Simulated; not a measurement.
# MoH3Pb: what a guessed cell relaxes into

Aim: relax a trial structure of MoH3Pb and see where it ends.

Method: DFT PBE, scalar-relativistic, plane waves, PAW.

### 1 Starting point

Symmetry: Pm-3m, No. 221, cubic system. Conventional cell: a = 4.193 Å, b = 4.193 Å, c = 4.193 Å, α = 90.00°, β = 90.00°, γ = 90.00°. H (site symmetry 4/mmm) is surrounded by 2 Mo at 2.10 Å and 4 Pb at 2.97 Å. Mo (site symmetry m-3m) has 6 H at 2.10 Å as nearest neighbours. Pb (site symmetry m-3m) is surrounded by 12 H at 2.97 Å.

Structure file:

```cif
data_structure
_symmetry_space_group_name_H-M 'P 1'
_symmetry_Int_Tables_number 1
_cell_length_a 4.1933
_cell_length_b 4.1933
_cell_length_c 4.1933
_cell_angle_alpha 90.000
_cell_angle_beta 90.000
_cell_angle_gamma 90.000
_cell_volume 73.73
loop_
_atom_site_label
_atom_site_type_symbol
_atom_site_fract_x
_atom_site_fract_y
_atom_site_fract_z
_atom_site_occupancy
H1 H 0.00000 0.50000 0.50000 1
H2 H 0.50000 0.00000 0.50000 1
H3 H 0.50000 0.50000 0.00000 1
Mo1 Mo 0.50000 0.50000 0.50000 1
Pb1 Pb 0.00000 0.00000 0.00000 1
```

A structure generator made this guess: random cell by space group and Wyckoff sites (Pm-3m, No. 221). Its size is a rough estimate.

### 2 The guess as it stands, on a coarse mesh

input.yaml

```yaml
crystal:
  lattice:
    - [4.19331405, 0.0, 0.0]
    - [0.0, 4.19331405, 0.0]
    - [0.0, 0.0, 4.19331405]
  atoms:
    - { symbol: H, position: [0.0, 0.5, 0.5] }
    - { symbol: H, position: [0.5, 0.0, 0.5] }
    - { symbol: H, position: [0.5, 0.5, 0.0] }
    - { symbol: Mo, position: [0.5, 0.5, 0.5] }
    - { symbol: Pb, position: [0.0, 0.0, 0.0] }
basis:
  ecutwfc: 420
kpoints:
  mp_grid: { grid: [4, 4, 4] }
hamiltonian:
  xc: pbe
scf:
  occupations: { method: gaussian, width: 0.1 }
  lower_state_search: "off"
output:
  forces: true
  stress: true
  eigenvalues: true
```

On the command line:

```sh
> dft run input.yaml --threads 1 --pin off --max-ram 2048MiB --backend cpu --events-out ev --progress --plain --runs-dir out
```

What it wrote (excerpt; [...] marks lines left out):

```text
Warning: RAYON_NUM_THREADS=1 ignored (pool sized by the plan → 1); use --threads N
[...]
Pseudopotentials: kind: paw
Pseudopotential: H, paw, valence charge 1, recommended cutoff 420 eV (normal), H.paw
Pseudopotential: Mo, paw, valence charge 14, recommended cutoff 420 eV (normal), Mo.paw
Pseudopotential: Pb, paw, valence charge 14, recommended cutoff 420 eV (normal), Pb.paw
Functional definition: PBE
[...]
Crystal: 5 atoms, lattice volume = 73.735 Å³
Basis set: ecut = 420 eV, 1419 PW (Γ), exchange–correlation on 60×60×60 points (8 copies of the dense FFT grid, shifted against one another)
Bands: 21, of which v1, the nominal top of the filled ones, is band 16 counted from 1 (15 counted from 0)
Symmetry: 48 space group operations
[...]
--- Forces (eV/Å), atoms counted from 1 ---
  atom   1  H      0.00000000     0.00000000     0.00000000
  atom   2  H      0.00000000    -0.00000000     0.00000000
  atom   3  H      0.00000000    -0.00000000    -0.00000000
  atom   4  Mo     0.00000000     0.00000000     0.00000000
  atom   5  Pb    -0.00000000     0.00000000     0.00000000
[...]
--- Stress (GPa, compression-positive) ---
      -15.157233       0.000000       0.000000
        0.000000     -15.157233       0.000000
        0.000000       0.000000     -15.157233
  P = ⅓ Tr σ = -15.1572 GPa (-151.572 kbar)
--- Band table (eV; the first three rows and the last of 10) ---
  k-point 0: bands = ["-52.7091", "-26.7523", "-26.7523", "-26.7523", "-8.7360", "-8.7360", "-8.6846", "-8.6846", "-8.6846", "-1.5539", "3.8537", "3.8537", "5.2326", "8.4590", "8.4590", "8.4590", "9.3455", "9.3455", "9.3455", "13.5273", "13.5273"]
[...]
```

Run time: 1.5 s. Hardware: 1 thread of Intel Xeon Platinum 8488C (Sapphire Rapids), shared host; peak memory 0.37 GiB.

Read-out: pressure -15.2 GPa, largest force 0.00 eV/Å, gap on this mesh none (metal). A cheap, loose relaxation comes first.

### 3 A loose first relaxation

input.yaml: that of step 2 with these lines changed.

```diff
@@ -24 +24,6 @@
   eigenvalues: true
+relax:
+  adjacent_minimum: "off"
+  f_tol: 0.04
+  max_steps: 70
+  cell: { stress_tol: 0.4 }
```

On the command line:

```sh
> dft run input.yaml --threads 1 --pin off --max-ram 2048MiB --backend cpu --events-out ev --progress --plain --runs-dir out
```

What it wrote:

```text
Warning: RAYON_NUM_THREADS=1 ignored (pool sized by the plan → 1); use --threads N
Engine: dft, x86_64-unknown-linux-gnu
Pseudopotentials: kind: paw
Pseudopotential: H, paw, valence charge 1, recommended cutoff 420 eV (normal), H.paw
Pseudopotential: Mo, paw, valence charge 14, recommended cutoff 420 eV (normal), Mo.paw
Pseudopotential: Pb, paw, valence charge 14, recommended cutoff 420 eV (normal), Pb.paw
Functional definition: PBE
  parameter kappa = 0.804
  parameter beta = 0.06672455060314922
  exchange = pbe_x(kappa = kappa, mu = beta*pi^2/3)
  correlation = pbe_c(beta = beta)
Crystal: 5 atoms, lattice volume = 73.735 Å³
Basis set: ecut = 420 eV, 1419 PW (Γ), exchange–correlation on 60×60×60 points (8 copies of the dense FFT grid, shifted against one another)
Bands: 21, of which v1, the nominal top of the filled ones, is band 16 counted from 1 (15 counted from 0)
Symmetry: 48 space group operations
Space group: Pm-3m (ITA 221), of the structure as read, at distance tolerance 4.2e-5 Å
k-points: 10 of 64
Non-local potential: H, projectors of the file, l = 0: 2, l = 1: 1
Non-local potential: Mo, projectors of the file, l = 0: 3, l = 1: 2, l = 2: 2, l = 3: 1
Non-local potential: Pb, projectors of the file, l = 0: 2, l = 1: 2, l = 2: 2, l = 3: 2
PAW form: soft (Blöchl's): semilocal exchange-correlation on the pseudo side does not see the compensation charge
PAW one-centre angular grid: H, 110 points (default); XC on 64 Gauss nodes
PAW one-centre angular grid: Mo, 590 points (default); XC on 64 Gauss nodes
PAW one-centre angular grid: Pb, 590 points (default); XC on 64 Gauss nodes
Initial density: superposition of atomic densities (neutral atoms: chi_scale 0, normalization atom), corrected by the library's trained network
Initial wavefunctions: pseudopotential atomic-orbital guess
Functional: x = pbe(κ = 0.804, μ = 0.2195149727645171), c = pbe(β = 0.06672455060314922)
SCF iter   1: F=—  HF=-16906.702545 eV  |F-HF|=—  |Δ(HF+E_count)|=         —  Δρ=1.61e-2  dr2=5.93e-2  ethr=1.77e-3  ⟨swp⟩=6.1  Hψ=956  notcnv=0
preconditioner: auto → Kerker (q_TF=auto, 2.361 Å⁻¹)  [metal: Δε(μ)=0.038 eV  Ē_g=11.506 eV  σ=0.100 eV  W_gap=0.21  n_scr=18 (ndim 8)  ℏωp=20.7 eV  f_vac=0.000  D(μ)=5.70/eV (n_scr^D=80)]
SCF iter   2: F=—  HF=-16906.703990 eV  |F-HF|=—  |Δ(HF+E_count)|=   1.44e-3  Δρ=8.89e-3  dr2=1.94e-2  ethr=1.91e-4  ⟨swp⟩=1.0  Hψ=290  notcnv=0
SCF iter   3: F=—  HF=-16906.704859 eV  |F-HF|=—  |Δ(HF+E_count)|=   8.69e-4  Δρ=5.64e-4  dr2=2.74e-4  ethr=6.27e-5  ⟨swp⟩=1.4  Hψ=211  notcnv=0  defer=1
SCF iter   4: F=—  HF=-16906.704883 eV  |F-HF|=—  |Δ(HF+E_count)|=   2.39e-5  Δρ=1.45e-4  dr2=2.72e-5  ethr=8.84e-7  ⟨swp⟩=2.7  Hψ=342  notcnv=0
SCF iter   5: F=—  HF=-16906.704909 eV  |F-HF|=—  |Δ(HF+E_count)|=   2.66e-5  Δρ=3.59e-5  dr2=9.73e-7  ethr=8.77e-8  ⟨swp⟩=2.2  Hψ=257  notcnv=0  defer=1
SCF iter   6: F=-16906.704909 eV  HF=-16906.704909 eV  |F-HF|=1.07e-8  |Δ(HF+E_count)|=   6.01e-8  Δρ=8.80e-6  dr2=5.85e-8  ethr=3.23e-10  ⟨swp⟩=7.2  Hψ=994  notcnv=0
SCF 1 converged in 6 iterations: F = -16906.704909 eV  dr2 = 5.85e-8
relax step   1: F+E_penalty+E_count = -16906.70490932 eV  Δ(F+E_penalty+E_count) = +0.000e0 eV  max|allowed force component| = 1.505e-29 eV/Å  Δτ_max = 0.0000 Å  P = -15.157 GPa  Ω = 73.735 Å³  (6 SCF iters, dr2 threshold 1.00e-7 eV, accepted)
Crystal: 5 atoms, lattice volume = 63.601 Å³
Basis set: ecut = 420 eV, 1237 PW (Γ), exchange–correlation on 60×60×60 points (8 copies of the dense FFT grid, shifted against one another)
Initial density: handed on by an earlier stage of this run
Initial wavefunctions: those handed on with the density
iter 1 solved again at ethr=2.70e-4 eV; its pass at ethr=3.10e-3 eV (dr2=8.38e-2 eV) is discarded
SCF iter   1: F=—  HF=-16907.552727 eV  |F-HF|=—  |Δ(HF+E_count)|=         —  Δρ=1.15e-2  dr2=8.60e-2  ethr=2.70e-4  ⟨swp⟩=1.0  Hψ=1309  notcnv=0
preconditioner: auto → Resta (q_TF=auto, 2.420 Å⁻¹)  ε∞=4.4  [insulator: Δε(μ)=0.212 eV  Ē_g=12.036 eV  σ=0.100 eV  W_gap=0.64  n_scr=18 (ndim 8)  ℏωp=22.3 eV  f_vac=0.000  D(μ)=4.56/eV (n_scr^D=56)  ε∞_Penn≈4.4]
SCF iter   2: F=—  HF=-16907.536671 eV  |F-HF|=—  |Δ(HF+E_count)|=   1.61e-2  Δρ=6.03e-3  dr2=2.29e-2  ethr=2.70e-4  ⟨swp⟩=1.2  Hψ=212  notcnv=0
SCF iter   3: F=—  HF=-16907.530933 eV  |F-HF|=—  |Δ(HF+E_count)|=   5.74e-3  Δρ=5.44e-4  dr2=1.73e-4  ethr=7.38e-5  ⟨swp⟩=2.0  Hψ=250  notcnv=0
SCF iter   4: F=—  HF=-16907.530983 eV  |F-HF|=—  |Δ(HF+E_count)|=   4.94e-5  Δρ=1.24e-4  dr2=6.18e-6  ethr=5.59e-7  ⟨swp⟩=2.0  Hψ=262  notcnv=0
iter 5 did not close the SCF: its close was put off for the readings that it lacked (scf_convergence_deferred on its scf_iter line)
SCF iter   5: F=-16907.530989 eV  HF=-16907.530989 eV  |F-HF|=4.50e-8  |Δ(HF+E_count)|=   6.12e-6  Δρ=1.89e-5  dr2=2.83e-7  ethr=1.99e-8  ⟨swp⟩=2.3  Hψ=297  notcnv=0
SCF iter   6: F=-16907.530989 eV  HF=-16907.530989 eV  |F-HF|=5.45e-9  |Δ(HF+E_count)|=   1.67e-7  Δρ=4.91e-6  dr2=9.00e-9  ethr=9.13e-10  ⟨swp⟩=3.6  Hψ=913  notcnv=0
SCF 2 converged in 6 iterations: F = -16907.530989 eV  dr2 = 9.00e-9
relax step   2: F+E_penalty+E_count = -16907.53098905 eV  Δ(F+E_penalty+E_count) = -8.261e-1 eV  max|allowed force component| = 5.013e-30 eV/Å  Δτ_max = 0.0000 Å  P = -9.873 GPa  Ω = 63.601 Å³  energy of the carried Pulay correction = +6.065e-3 eV  (6 SCF iters, dr2 threshold 5.00e-7 eV, accepted)
Crystal: 5 atoms, lattice volume = 54.322 Å³
Basis set: ecut = 420 eV, 1045 PW (Γ), exchange–correlation on 60×60×60 points (8 copies of the dense FFT grid, shifted against one another)
iter 1 solved again at ethr=2.25e-4 eV; its pass at ethr=3.10e-3 eV (dr2=6.97e-2 eV) is discarded
SCF iter   1: F=—  HF=-16907.847764 eV  |F-HF|=—  |Δ(HF+E_count)|=         —  Δρ=1.21e-2  dr2=6.97e-2  ethr=2.25e-4  ⟨swp⟩=1.1  Hψ=1397  notcnv=0
preconditioner: auto → Resta (q_TF=auto, 2.485 Å⁻¹)  ε∞=4.6  [insulator: Δε(μ)=0.275 eV  Ē_g=12.681 eV  σ=0.100 eV  W_gap=0.66  n_scr=18 (ndim 8)  ℏωp=24.2 eV  f_vac=0.000  D(μ)=5.06/eV (n_scr^D=80)  ε∞_Penn≈4.6]
SCF iter   2: F=—  HF=-16907.832366 eV  |F-HF|=—  |Δ(HF+E_count)|=   1.54e-2  Δρ=6.71e-3  dr2=2.13e-2  ethr=2.25e-4  ⟨swp⟩=1.5  Hψ=222  notcnv=0
SCF iter   3: F=—  HF=-16907.826407 eV  |F-HF|=—  |Δ(HF+E_count)|=   5.96e-3  Δρ=6.06e-4  dr2=1.68e-4  ethr=6.87e-5  ⟨swp⟩=2.0  Hψ=270  notcnv=0
SCF iter   4: F=—  HF=-16907.826423 eV  |F-HF|=—  |Δ(HF+E_count)|=   1.58e-5  Δρ=1.72e-4  dr2=8.68e-6  ethr=5.43e-7  ⟨swp⟩=2.1  Hψ=274  notcnv=0
iter 5 did not close the SCF: its close was put off for the readings that it lacked (scf_convergence_deferred on its scf_iter line)
SCF iter   5: F=-16907.826431 eV  HF=-16907.826431 eV  |F-HF|=3.09e-8  |Δ(HF+E_count)|=   7.87e-6  Δρ=2.07e-5  dr2=2.67e-7  ethr=2.80e-8  ⟨swp⟩=2.4  Hψ=297  notcnv=0
SCF iter   6: F=-16907.826431 eV  HF=-16907.826431 eV  |F-HF|=6.05e-9  |Δ(HF+E_count)|=   1.28e-7  Δρ=5.46e-6  dr2=1.39e-8  ethr=8.63e-10  ⟨swp⟩=4.0  Hψ=926  notcnv=0
SCF 3 converged in 6 iterations: F = -16907.826431 eV  dr2 = 1.39e-8
relax step   3: F+E_penalty+E_count = -16907.82643113 eV  Δ(F+E_penalty+E_count) = -2.954e-1 eV  max|allowed force component| = 1.848e-29 eV/Å  Δτ_max = 0.0000 Å  P = +1.295 GPa  Ω = 54.322 Å³  energy of the carried Pulay correction = +1.247e-2 eV  (6 SCF iters, dr2 threshold 5.00e-7 eV, accepted)
Crystal: 5 atoms, lattice volume = 55.256 Å³
iter 1 solved again at ethr=2.89e-6 eV; its pass at ethr=3.10e-3 eV (dr2=8.97e-4 eV) is discarded
SCF iter   1: F=—  HF=-16907.828891 eV  |F-HF|=—  |Δ(HF+E_count)|=         —  Δρ=1.35e-3  dr2=9.75e-4  ethr=2.89e-6  ⟨swp⟩=2.1  Hψ=1232  notcnv=0
preconditioner: auto → Resta (q_TF=auto, 2.478 Å⁻¹)  ε∞=4.6  [insulator: Δε(μ)=0.271 eV  Ē_g=12.696 eV  σ=0.100 eV  W_gap=0.61  n_scr=18 (ndim 8)  ℏωp=24.0 eV  f_vac=0.000  D(μ)=5.20/eV (n_scr^D=80)  ε∞_Penn≈4.6]
SCF iter   2: F=—  HF=-16907.828671 eV  |F-HF|=—  |Δ(HF+E_count)|=   2.20e-4  Δρ=7.43e-4  dr2=2.83e-4  ethr=2.89e-6  ⟨swp⟩=1.5  Hψ=227  notcnv=0
SCF iter   3: F=—  HF=-16907.828579 eV  |F-HF|=—  |Δ(HF+E_count)|=   9.22e-5  Δρ=7.82e-5  dr2=3.12e-6  ethr=9.14e-7  ⟨swp⟩=2.0  Hψ=251  notcnv=0
iter 4 did not close the SCF: its close was put off for the readings that it lacked (scf_convergence_deferred on its scf_iter line)
SCF iter   4: F=-16907.828579 eV  HF=-16907.828579 eV  |F-HF|=9.90e-8  |Δ(HF+E_count)|=   5.47e-7  Δρ=2.09e-5  dr2=1.39e-7  ethr=1.01e-8  ⟨swp⟩=2.0  Hψ=266  notcnv=0
iter 5 did not close the SCF: its close was put off for the readings that it lacked (scf_convergence_deferred on its scf_iter line)
SCF iter   5: F=-16907.828580 eV  HF=-16907.828580 eV  |F-HF|=2.58e-9  |Δ(HF+E_count)|=   1.18e-7  Δρ=2.87e-6  dr2=4.24e-9  ethr=4.47e-10  ⟨swp⟩=2.0  Hψ=256  notcnv=0
SCF iter   6: F=-16907.828580 eV  HF=-16907.828580 eV  |F-HF|=5.82e-11  |Δ(HF+E_count)|=   3.36e-9  Δρ=5.57e-7  dr2=1.84e-10  ethr=1.37e-11  ⟨swp⟩=2.1  Hψ=783  notcnv=0
SCF 4 converged in 6 iterations: F = -16907.828580 eV  dr2 = 1.84e-10
relax step   4: F+E_penalty+E_count = -16907.82857952 eV  Δ(F+E_penalty+E_count) = -2.148e-3 eV  max|allowed force component| = 6.797e-30 eV/Å  Δτ_max = 0.0000 Å  P = -0.294 GPa  Ω = 55.256 Å³  energy of the carried Pulay correction = +1.178e-2 eV  (6 SCF iters, dr2 threshold 5.00e-7 eV, accepted)
Basis set: ecut = 420 eV, 1045 PW (Γ), exchange–correlation on 54×54×54 points (8 copies of the dense FFT grid, shifted against one another)
Initial wavefunctions: pseudopotential atomic-orbital guess (no wavefunctions were taken with the density)
iter 1 solved again at ethr=9.77e-8 eV; its pass at ethr=3.10e-3 eV (dr2=3.03e-5 eV) is discarded
SCF iter   1: F=—  HF=-16907.821224 eV  |F-HF|=—  |Δ(HF+E_count)|=         —  Δρ=5.93e-4  dr2=2.27e-5  ethr=9.77e-8  ⟨swp⟩=3.6  Hψ=1528  notcnv=0
preconditioner: auto → Resta (q_TF=auto, 2.478 Å⁻¹)  ε∞=4.6  [insulator: Δε(μ)=0.271 eV  Ē_g=12.684 eV  σ=0.100 eV  W_gap=0.61  n_scr=18 (ndim 8)  ℏωp=24.0 eV  f_vac=0.000  D(μ)=5.22/eV (n_scr^D=80)  ε∞_Penn≈4.6]
SCF iter   2: F=—  HF=-16907.821334 eV  |F-HF|=—  |Δ(HF+E_count)|=   1.10e-4  Δρ=3.09e-4  dr2=5.67e-6  ethr=7.31e-8  ⟨swp⟩=2.0  Hψ=240  notcnv=0
SCF iter   3: F=—  HF=-16907.821356 eV  |F-HF|=—  |Δ(HF+E_count)|=   2.17e-5  Δρ=1.95e-5  dr2=2.97e-8  ethr=1.83e-8  ⟨swp⟩=2.1  Hψ=276  notcnv=0
SCF iter   4: F=—  HF=-16907.821358 eV  |F-HF|=—  |Δ(HF+E_count)|=   2.02e-6  Δρ=1.57e-6  dr2=9.36e-10  ethr=9.58e-11  ⟨swp⟩=2.3  Hψ=363  notcnv=0
iter 5 did not close the SCF: its close was put off for the readings that it lacked (scf_convergence_deferred on its scf_iter line)
SCF iter   5: F=-16907.821358 eV  HF=-16907.821358 eV  |F-HF|=1.46e-11  |Δ(HF+E_count)|=  6.69e-10  Δρ=3.13e-7  dr2=3.58e-11  ethr=3.02e-12  ⟨swp⟩=2.1  Hψ=286  notcnv=0
SCF iter   6: F=-16907.821358 eV  HF=-16907.821358 eV  |F-HF|=3.64e-12  |Δ(HF+E_count)|=    0.00e0  Δρ=8.67e-8  dr2=2.53e-12  ethr=1.00e-12  ⟨swp⟩=2.9  Hψ=751  notcnv=0
SCF 5 converged in 6 iterations: F = -16907.821358 eV  dr2 = 2.53e-12
relax step   5: F+E_penalty+E_count = -16907.82135784 eV  Δ(F+E_penalty+E_count) = +7.222e-3 eV  max|allowed force component| = 6.804e-30 eV/Å  Δτ_max = 0.0000 Å  P = -0.379 GPa  Ω = 55.256 Å³  stress off target by 3.79e-1 GPa  SCF on the basis re-selected at this cell (its energy is not comparable with the rows above)  (6 SCF iters)
basis re-selected at this cell: Δ(F+E_penalty+E_count) = +7.222e-3 eV, ΔP = -0.085 GPa vs the last step (what re-selecting the basis moved, of the pressure what is left beyond the Pulay correction that the steps carried, after the strain that the cell walked since its last selection, with what the two solves' SCF thresholds leave and, on support functions, any second-order correction that the steps lacked; it is no measure of the basis error at this ecutwfc). The dense FFT grid was sized anew with the basis: this SCF ran on 27×27×27 points, the steps before it on 30×30×30, so part of this shift can come from that change (see relax.cell in the input reference). This SCF's stress stands 3.79e-1 GPa from its target on what of the cell is left free (relax.cell.stress_tol is 4.00e-1 GPa) and its largest allowed force component is 6.80e-30 eV/Å (relax.f_tol is 4.00e-2 eV/Å): within both
SCF converged after 6 iterations
Free energy (F): -16907.821358 eV
Harris-Foulkes:  -16907.821358 eV  (|F-HF|=3.64e-12)
Internal energy: -16907.795246 eV  (E = F + TS)
E sigma→0 (E₀):  -16907.808302 eV
Entropy (-TS):   -0.026111 eV (-5.222 meV/atom)
Fermi energy:    12.343391 eV
--- Per-component energies (eV) ---
  E_band       = -170.819992
  E_kinetic    = 770.619473
  E_local      = -2057.705890  (includes V_loc(G=0)·N_el)
  E_nonlocal   = 498.920991
  E_hartree    = 746.313299
  E_xc         = -431.012234
  E_vxc        = -396.031590  (∫ρ·V_xc dr)
  E_paw        = -13607.853365  (= ΣΔE_a)
  E_vpaw       = -479.246030  (= ΣTr[D̂ρ^β])
  E_aug_tail   = -0.003558  (compensation charges beyond the density's cutoff)
  E_ewald      = -2827.073963
  E_smearing   = -0.026111  (= −TS)
  E_closure    = -0.000000  (closes the sum)
  Σ components = -16907.821358   (vs F -16907.821358, Δ=0.00e0)
--- Forces (eV/Å), atoms counted from 1 ---
  atom   1  H      0.00000000    -0.00000000     0.00000000
  atom   2  H     -0.00000000     0.00000000    -0.00000000
  atom   3  H     -0.00000000    -0.00000000     0.00000000
  atom   4  Mo     0.00000000     0.00000000     0.00000000
  atom   5  Pb     0.00000000     0.00000000    -0.00000000
  max |Σ_I F_I| component: 8.05e-30 eV/Å
--- Stress (GPa, compression-positive) ---
       -0.378889       0.000000      -0.000000
        0.000000      -0.378889       0.000000
        0.000000       0.000000      -0.378889
  P = ⅓ Tr σ = -0.3789 GPa (-3.789 kbar)
--- Band table (eV; the first three rows and the last of 10) ---
  k-point 0: bands = ["-48.4582", "-22.5608", "-22.5608", "-22.5608", "-4.5708", "-4.5708", "-4.4272", "-4.4272", "-4.4272", "0.8269", "6.5761", "6.5761", "10.4587", "12.6085", "12.6085", "12.6085", "13.5583", "13.5583", "13.5583", "19.6241", "19.6241"]
  k-point 1: bands = ["-48.4571", "-22.5899", "-22.5595", "-22.5595", "-4.5607", "-4.5070", "-4.4454", "-4.4454", "-4.4239", "1.5112", "6.1774", "6.5997", "9.4290", "11.5359", "11.5359", "12.6015", "14.3834", "15.3893", "15.3893", "18.5035", "19.3555"]
  k-point 2: bands = ["-48.4560", "-22.6189", "-22.5581", "-22.5581", "-4.5506", "-4.4634", "-4.4634", "-4.4436", "-4.4207", "2.9300", "4.3006", "6.6243", "10.8573", "11.0225", "11.0225", "12.5946", "12.6745", "17.5639", "17.7761", "17.7761", "18.7526"]
  k-point 9: bands = ["-48.4518", "-22.6116", "-22.6116", "-22.6116", "-4.5224", "-4.5224", "-4.5224", "-4.3592", "-4.3592", "5.5542", "8.7485", "8.7485", "8.7485", "8.8382", "8.8382", "8.8382", "12.7163", "12.7163", "15.4695", "16.1495", "16.1495"]
--- Relaxed structure (4 steps of the walk, 4 accepted, 1 SCFs on fresh bases) ---
  F+E_penalty+E_count = -16907.82135784 eV   max|allowed force component| = 6.804e-30 eV/Å   (the final SCF, on the basis selected at the relaxed cell)
  cell:  # Å, volume = 55.2561 Å³
    - [3.808845102505207, 2.4074124304840445e-33, 2.0543252740130515e-33]
    - [3.9481563859938335e-33, 3.808845102505207, 5.135813185032629e-34]
    - [1.7975346147614202e-33, 5.135813185032629e-34, 3.808845102505207]
  atoms:
    - { symbol: H, position: [1.0357853497737987e-35, 0.5, 0.5] }
    - { symbol: H, position: [0.5, -1.8180066185123614e-36, 0.5] }
    - { symbol: H, position: [0.5, 0.5, -5.741073532230424e-37] }
    - { symbol: Mo, position: [0.5, 0.5, 0.5] }
    - { symbol: Pb, position: [-2.6959124461752574e-35, 1.17213584614135e-36, 1.4352683829007882e-37] }
```

It took 9 s on 1 thread of Intel Xeon Platinum 8488C (Sapphire Rapids), shared host; peak memory 0.38 GiB.

The steps of the relaxation:

| step | E - E(step 1) (eV/cell) | largest force component (eV/Å) | pressure (GPa) | volume (Å³) |
| --- | --- | --- | --- | --- |
| 1 | 0.0000 | 0.0000 | -15.16 | 73.73 |
| 2 | -0.8261 | 0.0000 | -9.87 | 63.60 |
| 3 | -1.1215 | 0.0000 | 1.30 | 54.32 |
| 4 | -1.1237 | 0.0000 | -0.29 | 55.26 |
| 5 | -1.1164 | 0.0000 | -0.38 | 55.26 |

Step 1 is the start. Step 5 repeats the geometry before it on a plane-wave basis chosen anew for that cell, so its energy need not be comparable with the rows above.

|  | before | after | change |
| --- | --- | --- | --- |
| a (Å) | 4.193 | 3.809 | -9.2 % |
| b (Å) | 4.193 | 3.809 | -9.2 % |
| c (Å) | 4.193 | 3.809 | -9.2 % |
| volume (Å³/atom) | 14.75 | 11.05 | -25.1 % |
| shortest distance (Å) | 2.097 | 1.904 | -9.2 % |
| space group (0.01 Å) | Pm-3m | Pm-3m | same |

The run keeps the 48 symmetry operations of the start, so it could not have lowered the symmetry.

[end of part 1 of 3]
